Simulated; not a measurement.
**Y3Pd2: one candidate structure**

Where does Y3Pd2 go from the start given, A-type sesquioxide type (P-3m1, No. 164)?

Computed with an electronic-structure code (DFT PBE, scalar-relativistic, plane waves, PAW, unless a step's input says otherwise).

## Step 1: The starting structure

Symmetry: P-3m1, No. 164, trigonal system. The conventional cell has a = 4.485 Å, b = 4.485 Å, c = 6.978 Å, α = 90.00°, β = 90.00°, γ = 120.00°. Y (site symmetry -3m) has 6 Pd at 3.10 Å as nearest neighbours. Y (site symmetry 3m) is surrounded by 4 Pd at 2.70 to 2.79 Å. Pd (site symmetry 3m) is surrounded by 7 Y at 2.70 to 3.10 Å.

Coordinates:

```
CELL_PARAMETERS angstrom
4.48524 0.00000 0.00000
-2.24262 3.88433 0.00000
0.00000 0.00000 6.97830
ATOMIC_POSITIONS crystal
Y 0.00000 0.00000 0.00000
Y 0.33333 0.66667 0.64500
Y 0.66667 0.33333 0.35500
Pd 0.33333 0.66667 0.24500
Pd 0.66667 0.33333 0.75500
```

## Step 2: Probe: one point at the start

File input.yaml:

```yaml
crystal:
  lattice:
    - [4.4852388222, 0.0, 0.0]
    - [-2.2426194111, 3.884330762, 0.0]
    - [0.0, 0.0, 6.9783030406]
  atoms:
    - { symbol: "Y", position: [0.0, 0.0, 0.0] }
    - { symbol: "Y", position: [0.3333333333, 0.6666666667, 0.645] }
    - { symbol: "Y", position: [0.6666666667, 0.3333333333, 0.355] }
    - { symbol: Pd, position: [0.3333333333, 0.6666666667, 0.245] }
    - { symbol: Pd, position: [0.6666666667, 0.3333333333, 0.755] }
basis:
  ecutwfc: 420
kpoints:
  mp_grid: { grid: [6, 6, 4] }
hamiltonian:
  xc: pbe
scf:
  occupations: { method: gaussian, width: 0.1 }
  lower_state_search: "off"
output:
  forces: true
  stress: true
  eigenvalues: true
```

On the command line:

```bash
> dft run input.yaml --threads 1 --pin off --max-ram 2560MiB --backend cpu --events-out ev --progress --plain --runs-dir out
```

Standard output, cut to the lines that bear on the results:

```text
[...]
SCF converged after 7 iterations
Free energy (F): -25494.141081 eV
[...]
E sigma→0 (E₀):  -25494.128153 eV
Entropy (-TS):   -0.025855 eV (-5.171 meV/atom)
Fermi energy:    12.839472 eV
[...]
--- Forces (eV/Å), atoms counted from 1 ---
  atom   1  Y      0.00000000    -0.00000000     0.00000000
  atom   2  Y      0.00000000    -0.00000000     0.55710152
  atom   3  Y     -0.00000000     0.00000000    -0.55710152
  atom   4  Pd    -0.00000000     0.00000000    -1.33109328
  atom   5  Pd     0.00000000    -0.00000000     1.33109328
[...]
--- Stress (GPa, compression-positive) ---
        8.771657       0.000000       0.000000
        0.000000       8.771657       0.000000
        0.000000      -0.000000       7.391641
  P = ⅓ Tr σ = 8.3117 GPa (83.117 kbar)
--- Band table (eV; the first three rows and the last of 24) ---
[...]
```

It took 5.4 s on 1 thread of Arm Neoverse V2, shared host; peak memory 0.4 GiB.

From the probe: pressure 8.3 GPa, largest force 1.33 eV/Å, gap on this mesh none (metal). With stress or forces this large, a rough relaxation on a coarse mesh goes ahead of the careful one.

## Step 3: Coarse relaxation

input.yaml: that of step 2 with these lines changed.

```diff
@@ -24 +24,6 @@
   eigenvalues: true
+relax:
+  adjacent_minimum: "off"
+  f_tol: 0.04
+  max_steps: 70
+  cell: { stress_tol: 0.4 }
```

On the command line:

```bash
> dft run input.yaml --threads 1 --pin off --max-ram 2560MiB --backend cpu --events-out ev --progress --plain --runs-dir out
```

Standard output:

```text
Warning: RAYON_NUM_THREADS=1 ignored (pool sized by the plan → 1); use --threads N
Engine: dft, aarch64-unknown-linux-gnu
Pseudopotentials: kind: paw
Pseudopotential: Y, paw, valence charge 11, recommended cutoff 420 eV (normal), Y.paw
Pseudopotential: Pd, paw, valence charge 18, recommended cutoff 420 eV (normal), Pd.paw
Functional definition: PBE
  parameter kappa = 0.804
  parameter beta = 0.06672455060314922
  exchange = pbe_x(kappa = kappa, mu = beta*pi^2/3)
  correlation = pbe_c(beta = beta)
Crystal: 5 atoms, lattice volume = 121.577 Å³
Basis set: ecut = 420 eV, 2381 PW (Γ), exchange–correlation on 60×60×96 points (8 copies of the dense FFT grid, shifted against one another)
Bands: 42, of which v1, the nominal top of the filled ones, is band 35 counted from 1 (34 counted from 0)
Symmetry: 12 space group operations
Space group: P-3m1 (ITA 164), of the structure as read, at distance tolerance 5.0e-5 Å
k-points: 24 of 144
Non-local potential: Y, projectors of the file, l = 0: 3, l = 1: 2, l = 2: 2, l = 3: 1
Non-local potential: Pd, projectors of the file, l = 0: 2, l = 1: 2, l = 2: 2, l = 3: 1
PAW form: soft (Blöchl's): semilocal exchange-correlation on the pseudo side does not see the compensation charge
PAW one-centre angular grid: Y, 590 points (default); XC on 64 Gauss nodes
PAW one-centre angular grid: Pd, 590 points (default); XC on 64 Gauss nodes
Initial density: superposition of atomic densities (neutral atoms: chi_scale 0, normalization atom), corrected by the library's trained network
Initial wavefunctions: pseudopotential atomic-orbital guess
Functional: x = pbe(κ = 0.804, μ = 0.2195149727645171), c = pbe(β = 0.06672455060314922)
SCF iter   1: F=—  HF=-25494.138804 eV  |F-HF|=—  |Δ(HF+E_count)|=         —  Δρ=2.48e-3  dr2=4.88e-3  ethr=1.77e-3  ⟨swp⟩=4.8  Hψ=3449  notcnv=0
preconditioner: auto → Kerker (q_TF=auto, 2.483 Å⁻¹)  [metal: Δε(μ)=0.017 eV  Ē_g=4.663 eV  σ=0.100 eV  W_gap=0.10  n_scr=34 (ndim 8)  ℏωp=18.1 eV  f_vac=0.000  D(μ)=5.19/eV (n_scr^D=36)]
SCF iter   2: F=—  HF=-25494.141022 eV  |F-HF|=—  |Δ(HF+E_count)|=   2.22e-3  Δρ=1.43e-3  dr2=1.45e-3  ethr=7.07e-6  ⟨swp⟩=2.5  Hψ=1757  notcnv=0
SCF iter   3: F=—  HF=-25494.141123 eV  |F-HF|=—  |Δ(HF+E_count)|=   1.01e-4  Δρ=6.25e-4  dr2=6.31e-4  ethr=2.11e-6  ⟨swp⟩=2.4  Hψ=1435  notcnv=0
SCF iter   4: F=—  HF=-25494.141102 eV  |F-HF|=—  |Δ(HF+E_count)|=   2.10e-5  Δρ=1.57e-4  dr2=7.19e-5  ethr=9.15e-7  ⟨swp⟩=2.0  Hψ=1294  notcnv=0
SCF iter   5: F=—  HF=-25494.141082 eV  |F-HF|=—  |Δ(HF+E_count)|=   2.02e-5  Δρ=6.14e-5  dr2=7.42e-6  ethr=1.04e-7  ⟨swp⟩=2.0  Hψ=1092  notcnv=0
SCF iter   6: F=—  HF=-25494.141081 eV  |F-HF|=—  |Δ(HF+E_count)|=   8.05e-7  Δρ=1.90e-5  dr2=7.17e-7  ethr=1.08e-8  ⟨swp⟩=2.0  Hψ=1322  notcnv=0
SCF iter   7: F=-25494.141081 eV  HF=-25494.141081 eV  |F-HF|=2.01e-9  |Δ(HF+E_count)|=   7.46e-8  Δρ=4.99e-6  dr2=4.23e-8  ethr=1.45e-10  ⟨swp⟩=6.7  Hψ=4082  notcnv=0
SCF 1 converged in 7 iterations: F = -25494.141081 eV  dr2 = 4.23e-8
relax step   1: F+E_penalty+E_count = -25494.14108107 eV  Δ(F+E_penalty+E_count) = +0.000e0 eV  max|allowed force component| = 1.331e0 eV/Å  Δτ_max = 0.0000 Å  P = +8.312 GPa  Ω = 121.577 Å³  (7 SCF iters, dr2 threshold 1.00e-7 eV, accepted)
Crystal: 5 atoms, lattice volume = 136.778 Å³
Basis set: ecut = 420 eV, 2681 PW (Γ), exchange–correlation on 60×60×96 points (8 copies of the dense FFT grid, shifted against one another)
Initial density: handed on by an earlier stage of this run
Initial wavefunctions: those handed on with the density
SCF iter   1: F=—  HF=-25495.247413 eV  |F-HF|=—  |Δ(HF+E_count)|=         —  Δρ=3.52e-2  dr2=2.40e0  ethr=3.10e-3  ⟨swp⟩=7.8  Hψ=4042  notcnv=0
preconditioner: auto → Kerker (q_TF=auto, 2.434 Å⁻¹)  [metal: Δε(μ)=0.008 eV  Ē_g=4.550 eV  σ=0.100 eV  W_gap=0.04  n_scr=34 (ndim 8)  ℏωp=17.1 eV  f_vac=0.003  D(μ)=5.28/eV (n_scr^D=36)]
SCF iter   2: F=—  HF=-25494.784778 eV  |F-HF|=—  |Δ(HF+E_count)|=   4.63e-1  Δρ=1.95e-2  dr2=4.34e-1  ethr=3.10e-3  ⟨swp⟩=2.0  Hψ=1582  notcnv=0  defer=37
SCF iter   3: F=—  HF=-25494.682582 eV  |F-HF|=—  |Δ(HF+E_count)|=   1.02e-1  Δρ=8.61e-3  dr2=1.60e-1  ethr=6.29e-4  ⟨swp⟩=2.0  Hψ=1436  notcnv=0  defer=42
SCF iter   4: F=—  HF=-25494.648010 eV  |F-HF|=—  |Δ(HF+E_count)|=   3.46e-2  Δρ=1.81e-3  dr2=1.11e-2  ethr=2.32e-4  ⟨swp⟩=2.0  Hψ=1358  notcnv=0  defer=42
SCF iter   5: F=—  HF=-25494.646874 eV  |F-HF|=—  |Δ(HF+E_count)|=   1.14e-3  Δρ=5.83e-4  dr2=1.30e-3  ethr=1.61e-5  ⟨swp⟩=2.2  Hψ=1517  notcnv=0  defer=42
SCF iter   6: F=—  HF=-25494.646714 eV  |F-HF|=—  |Δ(HF+E_count)|=   1.60e-4  Δρ=1.50e-4  dr2=6.10e-5  ethr=1.88e-6  ⟨swp⟩=2.0  Hψ=1299  notcnv=0  defer=42
SCF iter   7: F=—  HF=-25494.646767 eV  |F-HF|=—  |Δ(HF+E_count)|=   5.35e-5  Δρ=5.40e-5  dr2=8.00e-6  ethr=8.83e-8  ⟨swp⟩=2.1  Hψ=1231  notcnv=0  defer=42
SCF iter   8: F=—  HF=-25494.646767 eV  |F-HF|=—  |Δ(HF+E_count)|=   6.74e-7  Δρ=2.42e-5  dr2=1.32e-6  ethr=1.16e-8  ⟨swp⟩=2.0  Hψ=1314  notcnv=0  defer=42
SCF iter   9: F=-25494.646767 eV  HF=-25494.646767 eV  |F-HF|=4.07e-9  |Δ(HF+E_count)|=   1.32e-7  Δρ=4.90e-6  dr2=5.73e-8  ethr=7.25e-10  ⟨swp⟩=10.0  Hψ=3986  notcnv=0
SCF 2 converged in 9 iterations: F = -25494.646767 eV  dr2 = 5.73e-8
relax step   2: F+E_penalty+E_count = -25494.64676666 eV  Δ(F+E_penalty+E_count) = -5.057e-1 eV  max|allowed force component| = 2.372e-1 eV/Å  Δτ_max = 0.1950 Å  P = -2.361 GPa  Ω = 136.778 Å³  energy of the carried Pulay correction = -2.068e-3 eV  (9 SCF iters, dr2 threshold 5.00e-7 eV, accepted)
Crystal: 5 atoms, lattice volume = 132.235 Å³
Basis set: ecut = 420 eV, 2573 PW (Γ), exchange–correlation on 60×60×96 points (8 copies of the dense FFT grid, shifted against one another)
iter 1 solved again at ethr=9.11e-4 eV; its pass at ethr=3.10e-3 eV (dr2=6.29e-1 eV) is discarded
SCF iter   1: F=—  HF=-25494.853224 eV  |F-HF|=—  |Δ(HF+E_count)|=         —  Δρ=1.41e-2  dr2=6.30e-1  ethr=9.11e-4  ⟨swp⟩=1.0  Hψ=5144  notcnv=0
preconditioner: auto → Kerker (q_TF=auto, 2.448 Å⁻¹)  [metal: Δε(μ)=0.016 eV  Ē_g=4.108 eV  σ=0.100 eV  W_gap=0.09  n_scr=34 (ndim 8)  ℏωp=17.4 eV  f_vac=0.000  D(μ)=5.80/eV (n_scr^D=42)]
SCF iter   2: F=—  HF=-25494.769788 eV  |F-HF|=—  |Δ(HF+E_count)|=   8.34e-2  Δρ=6.26e-3  dr2=1.32e-1  ethr=9.11e-4  ⟨swp⟩=1.5  Hψ=1028  notcnv=0
SCF iter   3: F=—  HF=-25494.747512 eV  |F-HF|=—  |Δ(HF+E_count)|=   2.23e-2  Δρ=1.35e-3  dr2=3.74e-3  ethr=1.91e-4  ⟨swp⟩=2.0  Hψ=1329  notcnv=0
SCF iter   4: F=—  HF=-25494.747083 eV  |F-HF|=—  |Δ(HF+E_count)|=   4.29e-4  Δρ=4.13e-4  dr2=3.48e-4  ethr=5.42e-6  ⟨swp⟩=1.9  Hψ=1245  notcnv=0
SCF iter   5: F=—  HF=-25494.747043 eV  |F-HF|=—  |Δ(HF+E_count)|=   3.99e-5  Δρ=1.31e-4  dr2=5.00e-5  ethr=5.04e-7  ⟨swp⟩=2.3  Hψ=1484  notcnv=0
SCF iter   6: F=—  HF=-25494.747037 eV  |F-HF|=—  |Δ(HF+E_count)|=   6.41e-6  Δρ=4.31e-5  dr2=3.74e-6  ethr=7.25e-8  ⟨swp⟩=2.2  Hψ=1341  notcnv=0
SCF iter   7: F=—  HF=-25494.747037 eV  |F-HF|=—  |Δ(HF+E_count)|=   2.82e-7  Δρ=1.84e-5  dr2=7.96e-7  ethr=7.25e-10  ⟨swp⟩=6.4  Hψ=3874  notcnv=0
SCF iter   8: F=-25494.747037 eV  HF=-25494.747037 eV  |F-HF|=6.58e-9  |Δ(HF+E_count)|=   2.80e-8  Δρ=4.54e-6  dr2=3.19e-8  ethr=7.25e-10  ⟨swp⟩=4.1  Hψ=2960  notcnv=0
SCF 3 converged in 8 iterations: F = -25494.747037 eV  dr2 = 3.19e-8
relax step   3: F+E_penalty+E_count = -25494.74703655 eV  Δ(F+E_penalty+E_count) = -1.003e-1 eV  max|allowed force component| = 1.624e-1 eV/Å  Δτ_max = 0.0585 Å  P = -0.929 GPa  Ω = 132.235 Å³  energy of the carried Pulay correction = -1.476e-3 eV  (8 SCF iters, dr2 threshold 5.00e-7 eV, accepted)
[... 13 lines left out ...]
relax step   4: F+E_penalty+E_count = -25494.84623318 eV  Δ(F+E_penalty+E_count) = -9.920e-2 eV  max|allowed force component| = 1.567e-1 eV/Å  Δτ_max = 0.0931 Å  P = +0.923 GPa  Ω = 127.027 Å³  energy of the carried Pulay correction = -7.703e-4 eV  (8 SCF iters, dr2 threshold 5.00e-7 eV, accepted)
[... 13 lines left out ...]
relax step   5: F+E_penalty+E_count = -25494.93120317 eV  Δ(F+E_penalty+E_count) = -8.497e-2 eV  max|allowed force component| = 1.099e-1 eV/Å  Δτ_max = 0.1106 Å  P = +1.680 GPa  Ω = 124.314 Å³  energy of the carried Pulay correction = -3.911e-4 eV  (8 SCF iters, dr2 threshold 5.00e-7 eV, accepted)
[... 13 lines left out ...]
relax step   6: F+E_penalty+E_count = -25494.94974170 eV  Δ(F+E_penalty+E_count) = -1.854e-2 eV  max|allowed force component| = 1.718e-1 eV/Å  Δτ_max = 0.1285 Å  P = +1.802 GPa  Ω = 123.547 Å³  energy of the carried Pulay correction = -2.824e-4 eV  (8 SCF iters, dr2 threshold 5.00e-7 eV, accepted)
[... 12 lines left out ...]
relax step   7: F+E_penalty+E_count = -25494.97861304 eV  Δ(F+E_penalty+E_count) = -2.887e-2 eV  max|allowed force component| = 1.677e-2 eV/Å  Δτ_max = 0.0721 Å  P = -0.464 GPa  Ω = 127.556 Å³  energy of the carried Pulay correction = -8.432e-4 eV  (7 SCF iters, dr2 threshold 5.00e-7 eV, accepted)
[... 10 lines left out ...]
relax step   8: F+E_penalty+E_count = -25494.98019479 eV  Δ(F+E_penalty+E_count) = -1.582e-3 eV  max|allowed force component| = 1.642e-3 eV/Å  Δτ_max = 0.0077 Å  P = +0.007 GPa  Ω = 126.673 Å³  energy of the carried Pulay correction = -7.213e-4 eV  (6 SCF iters, dr2 threshold 5.00e-7 eV, accepted)
Basis set: ecut = 420 eV, 2463 PW (Γ), exchange–correlation on 72×72×90 points (8 copies of the dense FFT grid, shifted against one another)
Initial wavefunctions: pseudopotential atomic-orbital guess (no wavefunctions were taken with the density)
iter 1 solved again at ethr=4.63e-8 eV; its pass at ethr=3.10e-3 eV (dr2=3.20e-5 eV) is discarded
SCF iter   1: F=—  HF=-25494.984708 eV  |F-HF|=—  |Δ(HF+E_count)|=         —  Δρ=3.73e-4  dr2=2.20e-5  ethr=4.63e-8  ⟨swp⟩=3.3  Hψ=6297  notcnv=0
preconditioner: auto → Kerker (q_TF=auto, 2.466 Å⁻¹)  [metal: Δε(μ)=0.046 eV  Ē_g=4.252 eV  σ=0.100 eV  W_gap=0.25  n_scr=22 (ndim 8)  ℏωp=17.8 eV  f_vac=0.000  D(μ)=4.37/eV (n_scr^D=22)]
SCF iter   2: F=—  HF=-25494.984963 eV  |F-HF|=—  |Δ(HF+E_count)|=   2.55e-4  Δρ=1.83e-4  dr2=5.59e-6  ethr=3.19e-8  ⟨swp⟩=2.0  Hψ=1726  notcnv=0
SCF iter   3: F=—  HF=-25494.985045 eV  |F-HF|=—  |Δ(HF+E_count)|=   8.23e-5  Δρ=4.69e-5  dr2=4.82e-7  ethr=8.10e-9  ⟨swp⟩=2.0  Hψ=1296  notcnv=0
SCF iter   4: F=—  HF=-25494.985050 eV  |F-HF|=—  |Δ(HF+E_count)|=   4.89e-6  Δρ=2.81e-6  dr2=7.45e-9  ethr=6.99e-10  ⟨swp⟩=2.0  Hψ=1358  notcnv=0
iter 5 did not close the SCF: its close was put off for the readings that it lacked (scf_convergence_deferred on its scf_iter line)
SCF iter   5: F=-25494.985050 eV  HF=-25494.985050 eV  |F-HF|=4.37e-10  |Δ(HF+E_count)|=   3.18e-9  Δρ=6.09e-7  dr2=1.38e-9  ethr=1.08e-11  ⟨swp⟩=2.7  Hψ=1687  notcnv=0
SCF iter   6: F=-25494.985050 eV  HF=-25494.985050 eV  |F-HF|=3.64e-11  |Δ(HF+E_count)|=  1.64e-10  Δρ=1.99e-7  dr2=1.27e-10  ethr=2.00e-12  ⟨swp⟩=2.1  Hψ=2844  notcnv=0
SCF 9 converged in 6 iterations: F = -25494.985050 eV  dr2 = 1.27e-10
relax step   9: F+E_penalty+E_count = -25494.98505036 eV  Δ(F+E_penalty+E_count) = -4.856e-3 eV  max|allowed force component| = 1.491e-3 eV/Å  Δτ_max = 0.0000 Å  P = +0.115 GPa  Ω = 126.673 Å³  stress off target by 1.65e-1 GPa  SCF on the basis re-selected at this cell (its energy is not comparable with the rows above)  (6 SCF iters)
basis re-selected at this cell: Δ(F+E_penalty+E_count) = -4.856e-3 eV, ΔP = +0.108 GPa vs the last step (what re-selecting the basis moved, of the pressure what is left beyond the Pulay correction that the steps carried, after the strain that the cell walked since its last selection, with what the two solves' SCF thresholds leave and, on support functions, any second-order correction that the steps lacked; it is no measure of the basis error at this ecutwfc). The dense FFT grid was sized anew with the basis: this SCF ran on 36×36×45 points, the steps before it on 30×30×48, so part of this shift can come from that change (see relax.cell in the input reference). This SCF's stress stands 1.65e-1 GPa from its target on what of the cell is left free (relax.cell.stress_tol is 4.00e-1 GPa) and its largest allowed force component is 1.49e-3 eV/Å (relax.f_tol is 4.00e-2 eV/Å): within both
SCF converged after 6 iterations
Free energy (F): -25494.985050 eV
Harris-Foulkes:  -25494.985050 eV  (|F-HF|=3.64e-11)
Internal energy: -25494.963220 eV  (E = F + TS)
E sigma→0 (E₀):  -25494.974135 eV
Entropy (-TS):   -0.021830 eV (-4.366 meV/atom)
Fermi energy:    12.205829 eV
--- Per-component energies (eV) ---
  E_band       = -862.738317
  E_kinetic    = 1944.025891
  E_local      = -7523.580407  (includes V_loc(G=0)·N_el)
  E_nonlocal   = 579.418448
  E_hartree    = 2989.525753
  E_xc         = -859.352734
  E_vxc        = -1022.929589  (∫ρ·V_xc dr)
  E_paw        = -15975.552351  (= ΣΔE_a)
  E_vpaw       = -818.725191  (= ΣTr[D̂ρ^β])
  E_aug_tail   = 0.000405  (compensation charges beyond the density's cutoff)
  E_ewald      = -6649.448227
  E_smearing   = -0.021830  (= −TS)
  E_closure    = 0.000000  (closes the sum)
  Σ components = -25494.985050   (vs F -25494.985050, Δ=0.00e0)
--- Forces (eV/Å), atoms counted from 1 ---
  atom   1  Y      0.00000000     0.00000000     0.00000000
  atom   2  Y      0.00000000    -0.00000000    -0.00146350
  atom   3  Y      0.00000000     0.00000000     0.00146350
  atom   4  Pd     0.00000000     0.00000000    -0.00149080
  atom   5  Pd     0.00000000    -0.00000000     0.00149080
  max |Σ_I F_I| component: 2.78e-17 eV/Å
--- Stress (GPa, compression-positive) ---
        0.164774      -0.000000      -0.000000
        0.000000       0.164774      -0.000000
       -0.000000      -0.000000       0.016263
  P = ⅓ Tr σ = 0.1153 GPa (1.153 kbar)
--- Band table (eV; the first three rows and the last of 24) ---
  k-point 0: bands = ["-72.7301", "-72.7294", "-38.4498", "-38.4498", "-38.4448", "-38.4448", "-38.4346", "-38.4289", "-30.8226", "-30.7645", "-30.7077", "-10.8841", "-10.8841", "-10.8743", "-10.8647", "-10.8330", "-10.8330", "-10.6209", "-10.6117", "-10.6117", "6.5048", "8.1564", "8.1564", "8.3900", "8.7039", "8.7039", "8.9563", "9.0189", "9.0189", "9.2933", "9.2933", "10.0290", "10.5653", "11.8028", "11.8028", "12.8969", "12.8969", "13.1410", "13.1410", "15.2395", "15.2395", "15.3498"]
  k-point 1: bands = ["-72.7301", "-72.7294", "-38.4498", "-38.4498", "-38.4448", "-38.4448", "-38.4346", "-38.4291", "-30.8178", "-30.7720", "-30.7044", "-10.9202", "-10.9168", "-10.9168", "-10.7997", "-10.7812", "-10.7812", "-10.6502", "-10.6311", "-10.6311", "6.8215", "8.2333", "8.2333", "8.5010", "8.7415", "8.7415", "9.0095", "9.0095", "9.0131", "9.2816", "9.2816", "9.4132", "10.9399", "11.4385", "11.4385", "12.8482", "12.8482", "13.5239", "13.5239", "14.6344", "14.6746", "14.6746"]
  k-point 2: bands = ["-72.7300", "-72.7294", "-38.4498", "-38.4498", "-38.4448", "-38.4448", "-38.4345", "-38.4293", "-30.8112", "-30.7809", "-30.7016", "-10.9394", "-10.9346", "-10.9346", "-10.7310", "-10.7310", "-10.7219", "-10.7189", "-10.6638", "-10.6638", "7.3567", "8.2450", "8.3193", "8.3193", "8.7833", "8.7833", "8.9585", "8.9960", "8.9960", "9.2673", "9.2673", "9.2862", "11.1017", "11.1639", "11.1639", "12.8285", "12.8285", "13.5427", "13.5427", "14.3899", "14.9037", "15.0552"]
  k-point 23: bands = ["-72.7297", "-72.7297", "-38.4511", "-38.4484", "-38.4484", "-38.4441", "-38.4310", "-38.4310", "-30.7870", "-30.7870", "-30.7167", "-11.0181", "-11.0024", "-11.0024", "-10.7073", "-10.6934", "-10.6919", "-10.6919", "-10.6376", "-10.6376", "8.3834", "8.5199", "8.5199", "8.6159", "8.7253", "8.7253", "8.9028", "8.9436", "8.9436", "9.1641", "10.2878", "10.2878", "10.8677", "10.8677", "11.0315", "12.2388", "13.1193", "13.2774", "13.2774", "13.4006", "13.4006", "13.9808"]
--- Relaxed structure (8 steps of the walk, 8 accepted, 1 SCFs on fresh bases) ---
  F+E_penalty+E_count = -25494.98505036 eV   max|allowed force component| = 1.491e-3 eV/Å   (the final SCF, on the basis selected at the relaxed cell)
  cell:  # Å, volume = 126.6733 Å³
    - [4.900326917303917, -1.7669646173996954e-32, -1.9880206927126285e-17]
    - [-2.4501634586519585, 4.243807597233879, 9.940103463563138e-18]
    - [-3.09303727065404e-17, 1.0851749704150999e-32, 6.09122215066849]
  atoms:
    - { symbol: Y, position: [1.7867790156436874e-34, 2.1816092074685445e-34, 3.7092061506874214e-68] }
    - { symbol: Y, position: [0.33333333333333326, 0.6666666666666665, 0.6652076407758281] }
    - { symbol: Y, position: [0.6666666666666666, 0.33333333333333326, 0.3347923592241719] }
    - { symbol: Pd, position: [0.33333333333333326, 0.6666666666666665, 0.17028810295393976] }
    - { symbol: Pd, position: [0.6666666666666666, 0.33333333333333326, 0.8297118970460602] }
```

Wall time 61 s (1 thread of Arm Neoverse V2, shared host); peak memory 0.43 GiB.

Step by step:

| step | E - E(step 1) (eV/cell) | largest force component (eV/Å) | pressure (GPa) | volume (Å³) |
| --- | --- | --- | --- | --- |
| 1 | 0.0000 | 1.3311 | 8.31 | 121.58 |
| 2 | -0.5057 | 0.2372 | -2.36 | 136.78 |
| 3 | -0.6060 | 0.1624 | -0.93 | 132.23 |
| 4 | -0.7052 | 0.1567 | 0.92 | 127.03 |
| 5 | -0.7901 | 0.1099 | 1.68 | 124.31 |
| 6 | -0.8087 | 0.1718 | 1.80 | 123.55 |
| 7 | -0.8375 | 0.0168 | -0.46 | 127.56 |
| 8 | -0.8391 | 0.0016 | 0.01 | 126.67 |
| 9 | -0.8440 | 0.0015 | 0.12 | 126.67 |

Step 1 is the start. Step 9 repeats the geometry before it on a plane-wave basis chosen anew for that cell, so its energy need not be comparable with the rows above.

|  | before | after | change |
| --- | --- | --- | --- |
| a (Å) | 4.485 | 4.900 | +9.3 % |
| b (Å) | 4.485 | 4.900 | +9.3 % |
| c (Å) | 6.978 | 6.091 | -12.7 % |
| volume (Å³/atom) | 24.32 | 25.33 | +4.2 % |
| shortest distance (Å) | 2.701 | 3.001 | +11.1 % |
| space group (0.01 Å) | P-3m1 | P-3m1 | same |

Forces and stress were held to the start's 12 operations: a distortion of lower symmetry was not tested.

(Continued in part 2 of 2.)
